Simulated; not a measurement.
# Ca2Si2Ge3: a trial structure relaxed, part 3 of 3

Aim: relax a trial structure of Ca2Si2Ge3 and see where it ends.

DFT PBE, scalar-relativistic, plane waves, PAW. The steps go on from the part before.

### Step 4. Relaxation on the finer mesh

The end of the coarse run is made exact in the group found at a tolerance of 0.06 Å and reduced to its primitive cell.

Input file input.yaml:

```yaml
crystal:
  lattice:
    - [5.6454465177, 0.0, 0.0]
    - [-2.8227232589, 4.8891001001, 0.0]
    - [0.0, 0.0, 11.2579973293]
  atoms:
    - { symbol: Ca, position: [0.0, 0.0, 0.5] }
    - { symbol: Ca, position: [0.0, 0.0, 0.0] }
    - { symbol: Si, position: [0.0, 0.0, 0.2404563551] }
    - { symbol: Si, position: [0.0, 0.0, 0.7595436449] }
    - { symbol: Ge, position: [0.5, 0.0, 0.0] }
    - { symbol: Ge, position: [0.0, 0.5, 0.0] }
    - { symbol: Ge, position: [0.5, 0.5, 0.0] }
basis:
  ecutwfc: 420
kpoints:
  mp_grid: { grid: [12, 12, 4] }
hamiltonian:
  xc: pbe
scf:
  occupations: { method: gaussian, width: 0.1 }
output:
  forces: true
  stress: true
  eigenvalues: true
relax:
  adjacent_minimum: "off"
  f_tol: 0.01
  max_steps: 80
  cell: { stress_tol: 0.05 }
```

Command:

```sh
dft run input.yaml --threads 1 --pin off --max-ram 2048MiB --backend cpu --events-out ev --progress --plain --runs-dir out
```

Standard output:

```text
Warning: RAYON_NUM_THREADS=1 ignored (pool sized by the plan → 1); use --threads N
Engine: dft, x86_64-unknown-linux-gnu
Pseudopotentials: kind: paw
Pseudopotential: Ca, paw, valence charge 10, recommended cutoff 420 eV (normal), Ca.paw
Pseudopotential: Si, paw, valence charge 4, recommended cutoff 420 eV (normal), Si.paw
Pseudopotential: Ge, paw, valence charge 14, recommended cutoff 420 eV (normal), Ge.paw
Functional definition: PBE
  parameter kappa = 0.804
  parameter beta = 0.06672455060314922
  exchange = pbe_x(kappa = kappa, mu = beta*pi^2/3)
  correlation = pbe_c(beta = beta)
Crystal: 7 atoms, lattice volume = 310.734 Å³
Basis set: ecut = 420 eV, 6049 PW (Γ), exchange–correlation on 80×80×160 points (8 copies of the dense FFT grid, shifted against one another)
Bands: 42, of which v1, the nominal top of the filled ones, is band 35 counted from 1 (34 counted from 0)
Symmetry: 24 space group operations
Space group: P6/mmm (ITA 191), of the structure as read, at distance tolerance 6.8e-5 Å
k-points: 57 of 576
Non-local potential: Ca, projectors of the file, l = 0: 3, l = 1: 2, l = 2: 2
Non-local potential: Si, projectors of the file, l = 0: 2, l = 1: 2, l = 2: 2
Non-local potential: Ge, projectors of the file, l = 0: 2, l = 1: 2, l = 2: 3, l = 3: 1
PAW form: soft (Blöchl's): semilocal exchange-correlation on the pseudo side does not see the compensation charge
PAW one-centre angular grid: Ca, 110 points (default); XC on 64 Gauss nodes
PAW one-centre angular grid: Si, 110 points (default); XC on 64 Gauss nodes
PAW one-centre angular grid: Ge, 590 points (default); XC on 64 Gauss nodes
Initial density: superposition of atomic densities (neutral atoms: chi_scale 0, normalization atom), corrected by the library's trained network
Initial wavefunctions: pseudopotential atomic-orbital guess
Functional: x = pbe(κ = 0.804, μ = 0.2195149727645171), c = pbe(β = 0.06672455060314922)
SCF iter   1: F=—  HF=-17783.323004 eV  |F-HF|=—  |Δ(HF+E_count)|=         —  Δρ=4.53e-3  dr2=4.43e-1  ethr=1.77e-3  ⟨swp⟩=10.7  Hψ=11245  notcnv=0
preconditioner: auto → LDOS  [metal: Δε(μ)=0.025 eV  Ē_g=4.734 eV  σ=0.100 eV  W_gap=0.14  n_scr=48 (ndim 8)  ℏωp=10.3 eV  f_vac=0.285  D(μ)=5.33/eV (n_scr^D=36)  β→1.0]
SCF iter   2: F=—  HF=-17783.299540 eV  |F-HF|=—  |Δ(HF+E_count)|=   2.35e-2  Δρ=3.39e-3  dr2=2.08e-1  ethr=6.33e-4  ⟨swp⟩=2.4  Hψ=3366  notcnv=0  defer=91
SCF iter   3: F=—  HF=-17783.277422 eV  |F-HF|=—  |Δ(HF+E_count)|=   2.21e-2  Δρ=6.50e-4  dr2=1.01e-2  ethr=2.97e-4  ⟨swp⟩=1.9  Hψ=2523  notcnv=0  defer=91
SCF iter   4: F=—  HF=-17783.277110 eV  |F-HF|=—  |Δ(HF+E_count)|=   3.12e-4  Δρ=3.69e-4  dr2=1.42e-3  ethr=1.44e-5  ⟨swp⟩=2.4  Hψ=3451  notcnv=0  defer=91
SCF iter   5: F=—  HF=-17783.276811 eV  |F-HF|=—  |Δ(HF+E_count)|=   2.99e-4  Δρ=1.44e-4  dr2=2.62e-4  ethr=2.03e-6  ⟨swp⟩=2.0  Hψ=4152  notcnv=0  defer=91
SCF iter   6: F=—  HF=-17783.276779 eV  |F-HF|=—  |Δ(HF+E_count)|=   3.18e-5  Δρ=3.94e-5  dr2=2.03e-5  ethr=3.74e-7  ⟨swp⟩=2.9  Hψ=4310  notcnv=0  defer=91
SCF iter   7: F=—  HF=-17783.276834 eV  |F-HF|=—  |Δ(HF+E_count)|=   5.47e-5  Δρ=8.92e-6  dr2=4.09e-7  ethr=2.90e-8  ⟨swp⟩=2.2  Hψ=3073  notcnv=0  defer=82
SCF iter   8: F=-17783.276834 eV  HF=-17783.276834 eV  |F-HF|=7.96e-9  |Δ(HF+E_count)|=   3.93e-7  Δρ=2.44e-6  dr2=3.78e-8  ethr=1.43e-10  ⟨swp⟩=11.7  Hψ=10224  notcnv=0
SCF 1 converged in 8 iterations: F = -17783.276834 eV  dr2 = 3.78e-8
relax step   1: F+E_penalty+E_count = -17783.27683391 eV  Δ(F+E_penalty+E_count) = +0.000e0 eV  max|allowed force component| = 1.997e-2 eV/Å  Δτ_max = 0.0000 Å  P = -0.122 GPa  Ω = 310.734 Å³  (8 SCF iters, dr2 threshold 1.00e-7 eV, accepted)
Crystal: 7 atoms, lattice volume = 308.990 Å³
Basis set: ecut = 420 eV, 6037 PW (Γ), exchange–correlation on 80×80×160 points (8 copies of the dense FFT grid, shifted against one another)
Initial density: handed on by an earlier stage of this run
Initial wavefunctions: those handed on with the density
iter 1 solved again at ethr=1.34e-6 eV; its pass at ethr=3.10e-3 eV (dr2=9.37e-4 eV) is discarded
SCF iter   1: F=—  HF=-17783.277950 eV  |F-HF|=—  |Δ(HF+E_count)|=         —  Δρ=2.97e-4  dr2=1.03e-3  ethr=1.34e-6  ⟨swp⟩=2.7  Hψ=11462  notcnv=0
preconditioner: auto → LDOS  [metal: Δε(μ)=0.002 eV  Ē_g=4.830 eV  σ=0.100 eV  W_gap=0.01  n_scr=48 (ndim 8)  ℏωp=10.3 eV  f_vac=0.281  D(μ)=5.52/eV (n_scr^D=36)  β→1.0]
SCF iter   2: F=—  HF=-17783.277747 eV  |F-HF|=—  |Δ(HF+E_count)|=   2.03e-4  Δρ=2.02e-4  dr2=3.91e-4  ethr=1.34e-6  ⟨swp⟩=2.0  Hψ=3180  notcnv=0
SCF iter   3: F=—  HF=-17783.277685 eV  |F-HF|=—  |Δ(HF+E_count)|=   6.20e-5  Δρ=4.34e-5  dr2=1.78e-5  ethr=5.59e-7  ⟨swp⟩=2.0  Hψ=3059  notcnv=0
SCF iter   4: F=—  HF=-17783.277745 eV  |F-HF|=—  |Δ(HF+E_count)|=   5.99e-5  Δρ=2.94e-5  dr2=3.20e-6  ethr=2.55e-8  ⟨swp⟩=2.0  Hψ=4304  notcnv=0
SCF iter   5: F=—  HF=-17783.277743 eV  |F-HF|=—  |Δ(HF+E_count)|=   2.28e-6  Δρ=7.27e-6  dr2=4.41e-7  ethr=4.57e-9  ⟨swp⟩=2.0  Hψ=4275  notcnv=0
SCF iter   6: F=—  HF=-17783.277743 eV  |F-HF|=—  |Δ(HF+E_count)|=   7.34e-8  Δρ=2.46e-6  dr2=8.70e-8  ethr=9.40e-11  ⟨swp⟩=7.3  Hψ=9414  notcnv=0
SCF iter   7: F=-17783.277743 eV  HF=-17783.277743 eV  |F-HF|=2.29e-9  |Δ(HF+E_count)|=   7.77e-9  Δρ=8.95e-7  dr2=5.04e-9  ethr=9.40e-11  ⟨swp⟩=4.3  Hψ=7368  notcnv=0
SCF 2 converged in 7 iterations: F = -17783.277743 eV  dr2 = 5.04e-9
relax step   2: F+E_penalty+E_count = -17783.27774259 eV  Δ(F+E_penalty+E_count) = -9.087e-4 eV  max|allowed force component| = 2.898e-3 eV/Å  Δτ_max = 0.0029 Å  P = -0.018 GPa  Ω = 308.990 Å³  energy of the carried Pulay correction = +9.818e-5 eV  (7 SCF iters, dr2 threshold 6.58e-8 eV, accepted)
Initial wavefunctions: pseudopotential atomic-orbital guess (no wavefunctions were taken with the density)
iter 1 solved again at ethr=2.90e-6 eV; its pass at ethr=3.10e-3 eV (dr2=2.03e-3 eV) is discarded
SCF iter   1: F=—  HF=-17783.277589 eV  |F-HF|=—  |Δ(HF+E_count)|=         —  Δρ=3.59e-6  dr2=1.92e-8  ethr=2.90e-6  ⟨swp⟩=3.0  Hψ=16665  notcnv=0
eigensolver tolerance schedule: the retry pair's looser diagonalisation over-reported the residual by 105480.72 of it (diagonalisation noise at an unbounded share of the residual, at the tolerance the schedule requests for it); recorded, not acted on — ethr = c·dr2/N_el stays at c = 1.0e-1
preconditioner: auto → LDOS  [metal: Δε(μ)=0.019 eV  Ē_g=4.833 eV  σ=0.100 eV  W_gap=0.11  n_scr=48 (ndim 8)  ℏωp=10.3 eV  f_vac=0.281  D(μ)=5.55/eV (n_scr^D=36)  β→1.0]
SCF iter   2: F=—  HF=-17783.277646 eV  |F-HF|=—  |Δ(HF+E_count)|=   5.69e-5  Δρ=2.78e-6  dr2=2.21e-8  ethr=2.75e-11  ⟨swp⟩=3.9  Hψ=6700  notcnv=0
SCF iter   3: F=—  HF=-17783.277646 eV  |F-HF|=—  |Δ(HF+E_count)|=   1.02e-8  Δρ=7.48e-7  dr2=1.52e-9  ethr=2.75e-11  ⟨swp⟩=2.0  Hψ=4316  notcnv=0
SCF iter   4: F=—  HF=-17783.277646 eV  |F-HF|=—  |Δ(HF+E_count)|=  2.55e-10  Δρ=3.65e-7  dr2=7.54e-10  ethr=2.17e-12  ⟨swp⟩=2.0  Hψ=4338  notcnv=0
SCF iter   5: F=-17783.277646 eV  HF=-17783.277646 eV  |F-HF|=3.64e-12  |Δ(HF+E_count)|=  2.44e-10  Δρ=7.91e-8  dr2=6.36e-11  ethr=1.00e-12  ⟨swp⟩=4.9  Hψ=10299  notcnv=0
SCF 3 converged in 5 iterations: F = -17783.277646 eV  dr2 = 6.36e-11
relax step   3: F+E_penalty+E_count = -17783.27764557 eV  Δ(F+E_penalty+E_count) = +9.702e-5 eV  max|allowed force component| = 2.898e-3 eV/Å  Δτ_max = 0.0000 Å  P = -0.018 GPa  Ω = 308.990 Å³  stress off target by 4.96e-2 GPa  SCF on the basis re-selected at this cell (its energy is not comparable with the rows above)  (5 SCF iters)
basis re-selected at this cell: Δ(F+E_penalty+E_count) = +9.702e-5 eV, ΔP = -0.000 GPa vs the last step (what re-selecting the basis moved, of the pressure what is left beyond the Pulay correction that the steps carried, after the strain that the cell walked since its last selection, with what the two solves' SCF thresholds leave and, on support functions, any second-order correction that the steps lacked; it is no measure of the basis error at this ecutwfc). This SCF's stress stands 4.96e-2 GPa from its target on what of the cell is left free (relax.cell.stress_tol is 5.00e-2 GPa) and its largest allowed force component is 2.90e-3 eV/Å (relax.f_tol is 1.00e-2 eV/Å): within both
SCF converged after 5 iterations
Free energy (F): -17783.277646 eV
Harris-Foulkes:  -17783.277646 eV  (|F-HF|=3.64e-12)
Internal energy: -17783.249905 eV  (E = F + TS)
E sigma→0 (E₀):  -17783.263775 eV
Entropy (-TS):   -0.027741 eV (-3.963 meV/atom)
Fermi energy:    2.320104 eV
--- Per-component energies (eV) ---
  E_band       = -1089.309450
  E_kinetic    = 956.926141
  E_local      = -17241.526807  (includes V_loc(G=0)·N_el)
  E_nonlocal   = 1426.480185
  E_hartree    = 7720.011255
  E_xc         = -602.792139
  E_vxc        = -617.201599  (∫ρ·V_xc dr)
  E_paw        = -8790.869012  (= ΣΔE_a)
  E_vpaw       = -1054.010454  (= ΣTr[D̂ρ^β])
  E_aug_tail   = 0.000909  (compensation charges beyond the density's cutoff)
  E_ewald      = -1251.480437
  E_smearing   = -0.027741  (= −TS)
  E_closure    = 0.000000  (closes the sum)
  Σ components = -17783.277646   (vs F -17783.277646, Δ=0.00e0)
--- Forces (eV/Å), atoms counted from 1 ---
  atom   1  Ca    -0.00000000     0.00000000     0.00000000
  atom   2  Ca     0.00000000     0.00000000     0.00000000
  atom   3  Si     0.00000000     0.00000000    -0.00289757
  atom   4  Si    -0.00000000    -0.00000000     0.00289757
  atom   5  Ge     0.00000000     0.00000000     0.00000000
  atom   6  Ge     0.00000000     0.00000000     0.00000000
  atom   7  Ge     0.00000000    -0.00000000     0.00000000
  max |Σ_I F_I| component: 5.78e-19 eV/Å
--- Stress (GPa, compression-positive) ---
       -0.002009      -0.000000       0.000000
       -0.000000      -0.002009      -0.000000
        0.000000      -0.000000      -0.049645
  P = ⅓ Tr σ = -0.0179 GPa (-0.179 kbar)
--- Band table (eV; the first three rows and the last of 57) ---
  k-point 0: bands = ["-40.2424", "-36.7761", "-22.3266", "-22.2792", "-22.2761", "-22.2761", "-22.2345", "-22.2345", "-22.2218", "-22.1996", "-22.1996", "-22.1888", "-22.1861", "-22.1861", "-22.1448", "-22.1448", "-22.0758", "-21.3237", "-21.3237", "-21.0326", "-18.0316", "-18.0316", "-17.9240", "-8.1415", "-4.0969", "-3.9284", "-3.6703", "-3.6703", "-1.6872", "0.4470", "0.4470", "0.4862", "0.8058", "2.4353", "2.4353", "2.6603", "3.0543", "3.3070", "3.3070", "4.3026", "4.3026", "4.3654"]
  k-point 1: bands = ["-40.2424", "-36.7761", "-22.3266", "-22.2792", "-22.2761", "-22.2761", "-22.2345", "-22.2345", "-22.2218", "-22.1996", "-22.1996", "-22.1888", "-22.1861", "-22.1861", "-22.1448", "-22.1448", "-22.0758", "-21.3237", "-21.3237", "-21.0326", "-18.0316", "-18.0316", "-17.9240", "-8.1413", "-4.0949", "-3.9310", "-3.6703", "-3.6703", "-1.6872", "0.2932", "0.4456", "0.4456", "1.1740", "2.3561", "2.5003", "2.5003", "3.1287", "3.1508", "3.1508", "4.2573", "4.2573", "4.4152"]
  k-point 2: bands = ["-40.2424", "-36.7761", "-22.3266", "-22.2792", "-22.2761", "-22.2761", "-22.2345", "-22.2345", "-22.2218", "-22.1996", "-22.1996", "-22.1888", "-22.1861", "-22.1861", "-22.1448", "-22.1448", "-22.0758", "-21.3237", "-21.3237", "-21.0326", "-18.0316", "-18.0316", "-17.9240", "-8.1412", "-4.0929", "-3.9336", "-3.6703", "-3.6703", "-1.6872", "0.1921", "0.4443", "0.4443", "1.7641", "1.7722", "2.5990", "2.5990", "2.9779", "2.9779", "3.1775", "4.2313", "4.2313", "4.4458"]
  k-point 56: bands = ["-40.2423", "-36.7754", "-22.2748", "-22.2748", "-22.2506", "-22.2506", "-22.2267", "-22.2266", "-22.2187", "-22.2164", "-22.2058", "-22.2058", "-22.2005", "-22.2005", "-22.1514", "-22.1475", "-22.1475", "-21.3244", "-21.3244", "-21.0325", "-18.0250", "-18.0250", "-17.9214", "-6.5363", "-6.5363", "-4.6580", "-3.9338", "-3.5765", "0.8265", "0.8265", "1.0655", "1.0655", "1.4121", "1.4263", "2.3533", "2.3533", "2.6152", "3.1437", "3.1437", "4.1433", "4.3829", "4.3829"]
--- Relaxed structure (2 steps of the walk, 2 accepted, 1 SCFs on fresh bases) ---
  F+E_penalty+E_count = -17783.27764557 eV   max|allowed force component| = 2.898e-3 eV/Å   (the final SCF, on the basis selected at the relaxed cell)
  cell:  # Å, volume = 308.9897 Å³
    - [5.634861640933773, 2.8813353884990907e-11, 0.0]
    - [-2.8174308204918397, 4.879933327844707, 0.0]
    - [0.0, 0.0, 11.236909669018198]
  atoms:
    - { symbol: Ca, position: [-6.529299721151342e-37, 8.441211375340645e-36, 0.5] }
    - { symbol: Ca, position: [-6.016767452186099e-36, -7.972255187782556e-36, 0.0] }
    - { symbol: Si, position: [1.0882166201918884e-37, -1.406868562556775e-36, 0.24071085451119106] }
    - { symbol: Si, position: [1.0882166201918884e-37, -1.406868562556775e-36, 0.7592891454888089] }
    - { symbol: Ge, position: [0.49999999999999994, 0.0, 0.0] }
    - { symbol: Ge, position: [5.551115123125783e-17, 0.5, 0.0] }
    - { symbol: Ge, position: [0.5000000000000001, 0.5, 0.0] }
```

Run time: 88 s. Hardware: 1 thread of Intel Xeon Platinum 8488C (Sapphire Rapids), shared host; peak memory 0.92 GiB.

The steps of the relaxation:

```csv
step,E - E(step 1) (eV/cell),largest force component (eV/Å),pressure (GPa),volume (Å³)
1,0.0000,0.0200,-0.12,310.73
2,-0.0009,0.0029,-0.02,308.99
3,-0.0008,0.0029,-0.02,308.99
```

Step 1 is the start. Step 3 repeats the geometry before it on a plane-wave basis chosen anew for that cell, so its energy need not be comparable with the rows above.

|  | before | after | change |
| --- | --- | --- | --- |
| a (Å) | 5.645 | 5.635 | -0.2 % |
| b (Å) | 5.645 | 5.635 | -0.2 % |
| c (Å) | 11.258 | 11.237 | -0.2 % |
| volume (Å³/atom) | 44.39 | 44.14 | -0.6 % |
| shortest distance (Å) | 2.707 | 2.705 | -0.1 % |
| space group (0.01 Å) | P6/mmm | P6/mmm | same |

Forces and stress were held to the start's 24 operations: a distortion of lower symmetry was not tested.

### Step 5. Results

What follows sums up all 3 parts. Changes of volume or cell count from the first structure of part 1.

```
                              quantity                                                                        value
symmetry at the end (tolerance 0.05 Å)                                                 space group P6/mmm (No. 191)
                     conventional cell  a = 5.635 Å, b = 5.635 Å, c = 11.237 Å, α = 90.00°, β = 90.00°, γ = 120.00°
                                volume                                                                44.14 Å³/atom
              energy over the elements                                                                +1.00 eV/atom
                       gap on the mesh                                                                 none (metal)
```

The space group P6/mmm (No. 191) is kept, and the volume per atom grows by 90.1 % from the first guess. The formation energy is positive, so the separate elements lie lower. No finished test with a distortion of lower symmetry is shown, so the end may be a saddle point.
